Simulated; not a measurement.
# Sr2Li: a trial structure relaxed, part 2 of 3

Where does Sr2Li go from the start given, random cell with space group Cmcm (No. 63)?

DFT PBE, scalar-relativistic, plane waves, PAW.

**3. A loose first relaxation**

Contents of input.yaml:

```yaml
crystal:
  lattice:
    - [0.0, 3.107235204, 7.6510280259]
    - [2.756498336, 0.0, 7.6510280259]
    - [2.756498336, 3.107235204, 0.0]
  atoms:
    - { symbol: Li, position: [0.0, 0.0, 0.0] }
    - { symbol: Sr, position: [0.6442070326, 0.6442070326, 0.3557929674] }
    - { symbol: Sr, position: [0.3557929674, 0.3557929674, 0.6442070326] }
basis:
  ecutwfc: 420
kpoints:
  mp_grid: { grid: [4, 4, 4] }
hamiltonian:
  xc: pbe
scf:
  occupations: { method: gaussian, width: 0.1 }
  lower_state_search: "off"
output:
  forces: true
  stress: true
  eigenvalues: true
relax:
  adjacent_minimum: "off"
  f_tol: 0.04
  max_steps: 70
  cell: { stress_tol: 0.4 }
```

Launch:

```sh
$ dft run input.yaml --threads 1 --pin off --max-ram 2560MiB --backend cpu --events-out ev --progress --plain --runs-dir out
```

Output:

```text
Warning: RAYON_NUM_THREADS=1 ignored (pool sized by the plan → 1); use --threads N
Engine: dft, aarch64-unknown-linux-gnu
Pseudopotentials: kind: paw
Pseudopotential: Li, paw, valence charge 3, recommended cutoff 420 eV (normal), Li.paw
Pseudopotential: Sr, paw, valence charge 10, recommended cutoff 420 eV (normal), Sr.paw
Functional definition: PBE
  parameter kappa = 0.804
  parameter beta = 0.06672455060314922
  exchange = pbe_x(kappa = kappa, mu = beta*pi^2/3)
  correlation = pbe_c(beta = beta)
Crystal: 3 atoms, lattice volume = 131.063 Å³
Basis set: ecut = 420 eV, 2539 PW (Γ), exchange–correlation on 120×120×60 points (8 copies of the dense FFT grid, shifted against one another)
Bands: 16, of which v1, the nominal top of the filled ones, is band 12 counted from 1 (11 counted from 0)
Symmetry: 8 space group operations
Space group: Fmmm (ITA 69), of the structure as read, at distance tolerance 5.1e-5 Å
k-points: 18 of 64
Non-local potential: Li, projectors of the file, l = 0: 3, l = 1: 2, l = 2: 1
Non-local potential: Sr, projectors of the file, l = 0: 3, l = 1: 2, l = 2: 2
PAW form: soft (Blöchl's): semilocal exchange-correlation on the pseudo side does not see the compensation charge
PAW one-centre angular grid: Li, 110 points (default); XC on 64 Gauss nodes
PAW one-centre angular grid: Sr, 110 points (default); XC on 64 Gauss nodes
Initial density: superposition of atomic densities (neutral atoms: chi_scale 0, normalization atom), corrected by the library's trained network
Initial wavefunctions: pseudopotential atomic-orbital guess
Functional: x = pbe(κ = 0.804, μ = 0.2195149727645171), c = pbe(β = 0.06672455060314922)
SCF iter   1: F=—  HF=-7293.096223 eV  |F-HF|=—  |Δ(HF+E_count)|=         —  Δρ=1.16e-3  dr2=1.15e-2  ethr=1.77e-3  ⟨swp⟩=8.7  Hψ=2026  notcnv=0
preconditioner: auto → Kerker (q_TF=auto, 2.041 Å⁻¹)  [metal: Δε(μ)=0.082 eV  Ē_g=2.352 eV  σ=0.100 eV  W_gap=0.38  n_scr=22 (ndim 8)  ℏωp=7.3 eV  f_vac=0.000  D(μ)=4.21/eV (n_scr^D=28)]
SCF iter   2: F=—  HF=-7293.096758 eV  |F-HF|=—  |Δ(HF+E_count)|=   5.35e-4  Δρ=6.59e-4  dr2=3.23e-3  ethr=5.01e-5  ⟨swp⟩=2.4  Hψ=580  notcnv=0  defer=1
SCF iter   3: F=—  HF=-7293.096585 eV  |F-HF|=—  |Δ(HF+E_count)|=   1.72e-4  Δρ=2.11e-4  dr2=1.11e-4  ethr=1.40e-5  ⟨swp⟩=1.4  Hψ=295  notcnv=0  defer=1
SCF iter   4: F=—  HF=-7293.096587 eV  |F-HF|=—  |Δ(HF+E_count)|=   1.50e-6  Δρ=9.72e-5  dr2=1.81e-5  ethr=4.81e-7  ⟨swp⟩=2.3  Hψ=379  notcnv=0  defer=1
SCF iter   5: F=—  HF=-7293.096744 eV  |F-HF|=—  |Δ(HF+E_count)|=   1.58e-4  Δρ=2.50e-5  dr2=8.27e-7  ethr=7.86e-8  ⟨swp⟩=2.5  Hψ=405  notcnv=0  defer=1
SCF iter   6: F=-7293.096744 eV  HF=-7293.096744 eV  |F-HF|=5.15e-8  |Δ(HF+E_count)|=   9.86e-8  Δρ=7.04e-6  dr2=9.84e-8  ethr=4.35e-10  ⟨swp⟩=8.8  Hψ=1760  notcnv=0
SCF 1 converged in 6 iterations: F = -7293.096744 eV  dr2 = 9.84e-8
relax step   1: F+E_penalty+E_count = -7293.09674414 eV  Δ(F+E_penalty+E_count) = +0.000e0 eV  max|allowed force component| = 2.147e-2 eV/Å  Δτ_max = 0.0000 Å  P = -0.053 GPa  Ω = 131.063 Å³  (6 SCF iters, dr2 threshold 1.00e-7 eV, accepted)
Crystal: 3 atoms, lattice volume = 130.583 Å³
Initial density: handed on by an earlier stage of this run
Initial wavefunctions: those handed on with the density
iter 1 solved again at ethr=1.87e-5 eV; its pass at ethr=3.10e-3 eV (dr2=4.31e-3 eV) is discarded
SCF iter   1: F=—  HF=-7293.112104 eV  |F-HF|=—  |Δ(HF+E_count)|=         —  Δρ=6.19e-4  dr2=4.50e-3  ethr=1.87e-5  ⟨swp⟩=2.2  Hψ=2306  notcnv=0
preconditioner: auto → Kerker (q_TF=auto, 2.043 Å⁻¹)  [metal: Δε(μ)=0.011 eV  Ē_g=2.385 eV  σ=0.100 eV  W_gap=0.06  n_scr=22 (ndim 8)  ℏωp=7.3 eV  f_vac=0.000  D(μ)=3.85/eV (n_scr^D=28)]
SCF iter   2: F=—  HF=-7293.111711 eV  |F-HF|=—  |Δ(HF+E_count)|=   3.93e-4  Δρ=3.72e-4  dr2=1.67e-3  ethr=1.87e-5  ⟨swp⟩=1.0  Hψ=288  notcnv=0
SCF iter   3: F=—  HF=-7293.111486 eV  |F-HF|=—  |Δ(HF+E_count)|=   2.25e-4  Δρ=4.15e-5  dr2=4.48e-6  ethr=7.25e-6  ⟨swp⟩=1.8  Hψ=308  notcnv=0
SCF iter   4: F=—  HF=-7293.111643 eV  |F-HF|=—  |Δ(HF+E_count)|=   1.57e-4  Δρ=1.77e-5  dr2=7.92e-7  ethr=1.30e-9  ⟨swp⟩=9.4  Hψ=1802  notcnv=0
SCF iter   5: F=-7293.111643 eV  HF=-7293.111643 eV  |F-HF|=1.41e-8  |Δ(HF+E_count)|=   1.66e-8  Δρ=5.08e-6  dr2=2.78e-8  ethr=1.30e-9  ⟨swp⟩=5.0  Hψ=973  notcnv=0
SCF 2 converged in 5 iterations: F = -7293.111643 eV  dr2 = 2.78e-8
relax step   2: F+E_penalty+E_count = -7293.11164322 eV  Δ(F+E_penalty+E_count) = -1.490e-2 eV  max|allowed force component| = 5.342e-3 eV/Å  Δτ_max = 0.0117 Å  P = -0.007 GPa  Ω = 130.583 Å³  energy of the carried Pulay correction = +4.483e-6 eV  (5 SCF iters, dr2 threshold 3.00e-7 eV, accepted)
Crystal: 3 atoms, lattice volume = 129.791 Å³
Basis set: ecut = 420 eV, 2535 PW (Γ), exchange–correlation on 120×120×60 points (8 copies of the dense FFT grid, shifted against one another)
iter 1 solved again at ethr=5.04e-6 eV; its pass at ethr=3.10e-3 eV (dr2=1.16e-3 eV) is discarded
SCF iter   1: F=—  HF=-7293.135476 eV  |F-HF|=—  |Δ(HF+E_count)|=         —  Δρ=6.92e-4  dr2=1.08e-3  ethr=5.04e-6  ⟨swp⟩=2.8  Hψ=2695  notcnv=0
preconditioner: auto → Kerker (q_TF=auto, 2.045 Å⁻¹)  [metal: Δε(μ)=0.040 eV  Ē_g=2.420 eV  σ=0.100 eV  W_gap=0.22  n_scr=20 (ndim 8)  ℏωp=7.3 eV  f_vac=0.000  D(μ)=2.61/eV (n_scr^D=12)]
SCF iter   2: F=—  HF=-7293.135623 eV  |F-HF|=—  |Δ(HF+E_count)|=   1.47e-4  Δρ=4.62e-4  dr2=4.81e-4  ethr=4.71e-6  ⟨swp⟩=1.0  Hψ=288  notcnv=0
SCF iter   3: F=—  HF=-7293.135768 eV  |F-HF|=—  |Δ(HF+E_count)|=   1.45e-4  Δρ=8.62e-5  dr2=2.07e-5  ethr=2.09e-6  ⟨swp⟩=2.0  Hψ=326  notcnv=0
SCF iter   4: F=—  HF=-7293.135933 eV  |F-HF|=—  |Δ(HF+E_count)|=   1.65e-4  Δρ=1.79e-5  dr2=6.90e-7  ethr=8.98e-8  ⟨swp⟩=2.6  Hψ=464  notcnv=0
SCF iter   5: F=-7293.135933 eV  HF=-7293.135933 eV  |F-HF|=8.28e-9  |Δ(HF+E_count)|=   5.05e-8  Δρ=4.56e-6  dr2=2.36e-8  ethr=1.30e-9  ⟨swp⟩=7.1  Hψ=1598  notcnv=0
SCF 3 converged in 5 iterations: F = -7293.135933 eV  dr2 = 2.36e-8
relax step   3: F+E_penalty+E_count = -7293.13593291 eV  Δ(F+E_penalty+E_count) = -2.429e-2 eV  max|allowed force component| = 8.749e-2 eV/Å  Δτ_max = 0.0197 Å  P = +0.059 GPa  Ω = 129.791 Å³  energy of the carried Pulay correction = +1.006e-5 eV  (5 SCF iters, dr2 threshold 3.00e-7 eV, accepted)
Crystal: 3 atoms, lattice volume = 130.350 Å³
Basis set: ecut = 420 eV, 2523 PW (Γ), exchange–correlation on 120×120×60 points (8 copies of the dense FFT grid, shifted against one another)
iter 1 solved again at ethr=2.74e-4 eV; its pass at ethr=3.10e-3 eV (dr2=6.29e-2 eV) is discarded
SCF iter   1: F=—  HF=-7293.118879 eV  |F-HF|=—  |Δ(HF+E_count)|=         —  Δρ=2.51e-3  dr2=6.41e-2  ethr=2.74e-4  ⟨swp⟩=1.2  Hψ=2590  notcnv=0
preconditioner: auto → Resta (q_TF=auto, 2.043 Å⁻¹)  ε∞=10.0  [insulator: Δε(μ)=0.155 eV  Ē_g=2.419 eV  σ=0.100 eV  W_gap=0.63  n_scr=20 (ndim 8)  ℏωp=7.3 eV  f_vac=0.000  D(μ)=2.06/eV (n_scr^D=10)  ε∞_Penn≈10.0]
SCF iter   2: F=—  HF=-7293.109782 eV  |F-HF|=—  |Δ(HF+E_count)|=   9.10e-3  Δρ=1.32e-3  dr2=1.47e-2  ethr=2.74e-4  ⟨swp⟩=1.2  Hψ=293  notcnv=0
SCF iter   3: F=—  HF=-7293.107115 eV  |F-HF|=—  |Δ(HF+E_count)|=   2.67e-3  Δρ=2.55e-4  dr2=1.79e-4  ethr=6.38e-5  ⟨swp⟩=1.8  Hψ=314  notcnv=0
SCF iter   4: F=—  HF=-7293.107295 eV  |F-HF|=—  |Δ(HF+E_count)|=   1.80e-4  Δρ=9.47e-5  dr2=3.12e-5  ethr=7.78e-7  ⟨swp⟩=2.3  Hψ=496  notcnv=0
SCF iter   5: F=—  HF=-7293.107291 eV  |F-HF|=—  |Δ(HF+E_count)|=   3.82e-6  Δρ=1.67e-5  dr2=8.87e-7  ethr=1.36e-7  ⟨swp⟩=2.3  Hψ=500  notcnv=0
SCF iter   6: F=-7293.107291 eV  HF=-7293.107291 eV  |F-HF|=5.12e-9  |Δ(HF+E_count)|=   6.14e-8  Δρ=3.19e-6  dr2=1.07e-8  ethr=1.30e-9  ⟨swp⟩=8.2  Hψ=1570  notcnv=0
SCF 4 converged in 6 iterations: F = -7293.107291 eV  dr2 = 1.07e-8
relax step   4: F+E_penalty+E_count = -7293.10729103 eV  Δ(F+E_penalty+E_count) = +2.864e-2 eV  max|allowed force component| = 2.967e-1 eV/Å  Δτ_max = 0.1314 Å  P = +0.162 GPa  Ω = 130.350 Å³  energy of the carried Pulay correction = -1.626e-7 eV  (6 SCF iters, dr2 threshold 3.00e-7 eV, rejected (line search))
Crystal: 3 atoms, lattice volume = 130.465 Å³
iter 1 solved again at ethr=2.18e-4 eV; its pass at ethr=3.10e-3 eV (dr2=5.01e-2 eV) is discarded
SCF iter   1: F=—  HF=-7293.147152 eV  |F-HF|=—  |Δ(HF+E_count)|=         —  Δρ=2.06e-3  dr2=4.57e-2  ethr=2.18e-4  ⟨swp⟩=1.2  Hψ=2486  notcnv=0
preconditioner: auto → Kerker (q_TF=auto, 2.043 Å⁻¹)  [metal: Δε(μ)=0.035 eV  Ē_g=2.428 eV  σ=0.100 eV  W_gap=0.19  n_scr=20 (ndim 8)  ℏωp=7.3 eV  f_vac=0.000  D(μ)=2.95/eV (n_scr^D=20)]
SCF iter   2: F=—  HF=-7293.142572 eV  |F-HF|=—  |Δ(HF+E_count)|=   4.58e-3  Δρ=1.25e-3  dr2=1.72e-2  ethr=1.99e-4  ⟨swp⟩=1.0  Hψ=288  notcnv=0
SCF iter   3: F=—  HF=-7293.139654 eV  |F-HF|=—  |Δ(HF+E_count)|=   2.92e-3  Δρ=2.73e-4  dr2=2.01e-4  ethr=7.49e-5  ⟨swp⟩=1.7  Hψ=310  notcnv=0
SCF iter   4: F=—  HF=-7293.139611 eV  |F-HF|=—  |Δ(HF+E_count)|=   4.28e-5  Δρ=9.73e-5  dr2=2.24e-5  ethr=8.72e-7  ⟨swp⟩=2.6  Hψ=456  notcnv=0
SCF iter   5: F=—  HF=-7293.139601 eV  |F-HF|=—  |Δ(HF+E_count)|=   9.83e-6  Δρ=3.64e-5  dr2=7.39e-6  ethr=9.76e-8  ⟨swp⟩=2.1  Hψ=355  notcnv=0
SCF iter   6: F=—  HF=-7293.139602 eV  |F-HF|=—  |Δ(HF+E_count)|=   7.76e-7  Δρ=1.71e-5  dr2=6.74e-7  ethr=3.21e-8  ⟨swp⟩=1.3  Hψ=296  notcnv=0
SCF iter   7: F=—  HF=-7293.139771 eV  |F-HF|=—  |Δ(HF+E_count)|=   1.69e-4  Δρ=5.55e-6  dr2=2.12e-8  ethr=2.93e-9  ⟨swp⟩=2.4  Hψ=425  notcnv=0
SCF iter   8: F=-7293.139771 eV  HF=-7293.139771 eV  |F-HF|=1.43e-10  |Δ(HF+E_count)|=   1.66e-9  Δρ=4.77e-7  dr2=4.01e-10  ethr=8.35e-12  ⟨swp⟩=7.6  Hψ=1618  notcnv=0
SCF 5 converged in 8 iterations: F = -7293.139771 eV  dr2 = 4.01e-10
relax step   5: F+E_penalty+E_count = -7293.13977149 eV  Δ(F+E_penalty+E_count) = -3.839e-3 eV  max|allowed force component| = 1.531e-2 eV/Å  Δτ_max = 0.0278 Å  P = +0.009 GPa  Ω = 130.465 Å³  energy of the carried Pulay correction = +1.104e-6 eV  (8 SCF iters, accepted)
Basis set: ecut = 420 eV, 2535 PW (Γ), exchange–correlation on 108×108×60 points (8 copies of the dense FFT grid, shifted against one another)
Initial wavefunctions: pseudopotential atomic-orbital guess (no wavefunctions were taken with the density)
iter 1 solved again at ethr=5.57e-7 eV; its pass at ethr=3.10e-3 eV (dr2=1.28e-4 eV) is discarded
SCF iter   1: F=—  HF=-7293.139848 eV  |F-HF|=—  |Δ(HF+E_count)|=         —  Δρ=8.17e-5  dr2=3.20e-7  ethr=5.57e-7  ⟨swp⟩=3.3  Hψ=2909  notcnv=0
preconditioner: auto → Kerker (q_TF=auto, 2.043 Å⁻¹)  [metal: Δε(μ)=0.095 eV  Ē_g=2.423 eV  σ=0.100 eV  W_gap=0.42  n_scr=20 (ndim 8)  ℏωp=7.3 eV  f_vac=0.000  D(μ)=2.43/eV (n_scr^D=12)]
SCF iter   2: F=—  HF=-7293.139810 eV  |F-HF|=—  |Δ(HF+E_count)|=   3.73e-5  Δρ=4.13e-5  dr2=7.88e-8  ethr=1.39e-9  ⟨swp⟩=2.8  Hψ=541  notcnv=0
SCF iter   3: F=-7293.139825 eV  HF=-7293.139825 eV  |F-HF|=2.25e-8  |Δ(HF+E_count)|=   1.48e-5  Δρ=1.90e-6  dr2=9.34e-10  ethr=8.35e-12  ⟨swp⟩=5.7  Hψ=1734  notcnv=0
SCF 6 converged in 3 iterations: F = -7293.139825 eV  dr2 = 9.34e-10
relax step   6: F+E_penalty+E_count = -7293.13982513 eV  Δ(F+E_penalty+E_count) = -5.364e-5 eV  max|allowed force component| = 1.531e-2 eV/Å  Δτ_max = 0.0000 Å  P = +0.009 GPa  Ω = 130.465 Å³  stress off target by 5.68e-2 GPa  SCF on the basis re-selected at this cell (its energy is not comparable with the rows above)  (3 SCF iters)
basis re-selected at this cell: Δ(F+E_penalty+E_count) = -5.364e-5 eV, ΔP = +0.000 GPa vs the last step (what re-selecting the basis moved, of the pressure what is left beyond the Pulay correction that the steps carried, after the strain that the cell walked since its last selection, with what the two solves' SCF thresholds leave and, on support functions, any second-order correction that the steps lacked; it is no measure of the basis error at this ecutwfc). The dense FFT grid was sized anew with the basis: this SCF ran on 54×54×30 points, the steps before it on 60×60×30, so part of this shift can come from that change (see relax.cell in the input reference). This SCF's stress stands 5.68e-2 GPa from its target on what of the cell is left free (relax.cell.stress_tol is 4.00e-1 GPa) and its largest allowed force component is 1.53e-2 eV/Å (relax.f_tol is 4.00e-2 eV/Å): within both
SCF converged after 3 iterations
Free energy (F): -7293.139825 eV
Harris-Foulkes:  -7293.139825 eV  (|F-HF|=2.25e-8)
Internal energy: -7293.127662 eV  (E = F + TS)
E sigma→0 (E₀):  -7293.133744 eV
Entropy (-TS):   -0.012163 eV (-4.054 meV/atom)
Fermi energy:    4.354611 eV
--- Per-component energies (eV) ---
  E_band       = -366.201187
  E_kinetic    = 504.323494
  E_local      = -1688.846628  (includes V_loc(G=0)·N_el)
  E_nonlocal   = 372.273316
  E_hartree    = 435.796660
  E_xc         = -352.587318
  E_vxc        = -331.537778  (∫ρ·V_xc dr)
  E_paw        = -5410.410909  (= ΣΔE_a)
  E_vpaw       = -94.007315  (= ΣTr[D̂ρ^β])
  E_aug_tail   = 0.000011  (compensation charges beyond the density's cutoff)
  E_ewald      = -1153.676289
  E_smearing   = -0.012163  (= −TS)
  E_closure    = 0.000000  (closes the sum)
  Σ components = -7293.139825   (vs F -7293.139825, Δ=0.00e0)
--- Forces (eV/Å), atoms counted from 1 ---
  atom   1  Li     0.00000000     0.00000000     0.00000000
  atom   2  Sr     0.00000000     0.00000000     0.01531384
  atom   3  Sr     0.00000000     0.00000000    -0.01531384
  max |Σ_I F_I| component: 1.73e-18 eV/Å
--- Stress (GPa, compression-positive) ---
        0.056787       0.000000       0.000000
        0.000000      -0.048597       0.000000
        0.000000       0.000000       0.018172
  P = ⅓ Tr σ = 0.0088 GPa (0.088 kbar)
--- Band table (eV; the first three rows and the last of 18) ---
  k-point 0: bands = ["-42.4521", "-32.0856", "-32.0744", "-14.1513", "-14.0255", "-14.0217", "-14.0043", "-13.9956", "-13.9938", "0.7934", "3.1087", "3.9994", "5.3335", "5.9038", "6.7303", "7.2367"]
  k-point 1: bands = ["-42.4521", "-32.0813", "-32.0732", "-14.1363", "-14.0894", "-14.0497", "-14.0144", "-14.0062", "-13.9936", "1.4490", "3.4111", "4.4079", "4.9523", "5.3295", "6.4212", "6.7312"]
  k-point 2: bands = ["-42.4520", "-32.0756", "-32.0733", "-14.1505", "-14.1457", "-14.0656", "-14.0252", "-14.0011", "-13.9967", "2.8115", "3.4341", "3.8000", "4.5952", "5.5672", "5.8723", "6.3535"]
  k-point 17: bands = ["-42.4521", "-32.0833", "-32.0767", "-14.0987", "-14.0583", "-14.0301", "-14.0262", "-13.9909", "-13.9892", "1.5351", "1.6440", "4.8485", "5.1077", "6.3030", "6.3521", "6.7549"]
--- Relaxed structure (5 steps of the walk, 4 accepted, 1 SCFs on fresh bases) ---
  F+E_penalty+E_count = -7293.13982513 eV   max|allowed force component| = 1.531e-2 eV/Å   (the final SCF, on the basis selected at the relaxed cell)
  cell:  # Å, volume = 130.4650 Å³
    - [0.0, 2.995777975359161, 7.344231284685859]
    - [2.964885313094106, 0.0, 7.344231284685859]
    - [2.964885313094106, 2.995777975359161, 0.0]
  atoms:
    - { symbol: Li, position: [-3.778846167479022e-20, -3.778846167479022e-20, 3.778846167479022e-20] }
    - { symbol: Sr, position: [0.6454977299533828, 0.6454977299533828, 0.35450227004661716] }
    - { symbol: Sr, position: [0.35450227004661705, 0.35450227004661705, 0.645497729953383] }
```

It took 19 s on 1 thread of Arm Neoverse V1, shared host; peak memory 0.41 GiB.

The steps of the relaxation:

```
step  E - E(step 1) (eV/cell)  largest force component (eV/Å)  pressure (GPa)  volume (Å³)
   1                   0.0000                          0.0215           -0.05       131.06
   2                  -0.0149                          0.0053           -0.01       130.58
   3                  -0.0392                          0.0875            0.06       129.79
   4                  -0.0105                          0.2967            0.16       130.35
   5                  -0.0430                          0.0153            0.01       130.46
   6                  -0.0431                          0.0153            0.01       130.46
```

Step 1 is the start. Step 6 repeats the geometry before it on a plane-wave basis chosen anew for that cell, so its energy need not be comparable with the rows above. Step 4 was tried and not accepted.

Lengths and angles in the start's conventional setting:

|  | before | after | change |
| --- | --- | --- | --- |
| a (Å) | 5.513 | 5.930 | +7.6 % |
| b (Å) | 6.214 | 5.992 | -3.6 % |
| c (Å) | 15.302 | 14.688 | -4.0 % |
| volume (Å³/atom) | 43.69 | 43.49 | -0.5 % |
| shortest distance (Å) | 3.531 | 3.655 | +3.5 % |
| space group (0.01 Å) | Fmmm | Fmmm | same |

The run keeps the 8 symmetry operations of the start, so it could not have lowered the symmetry.

[end of part 2 of 3]
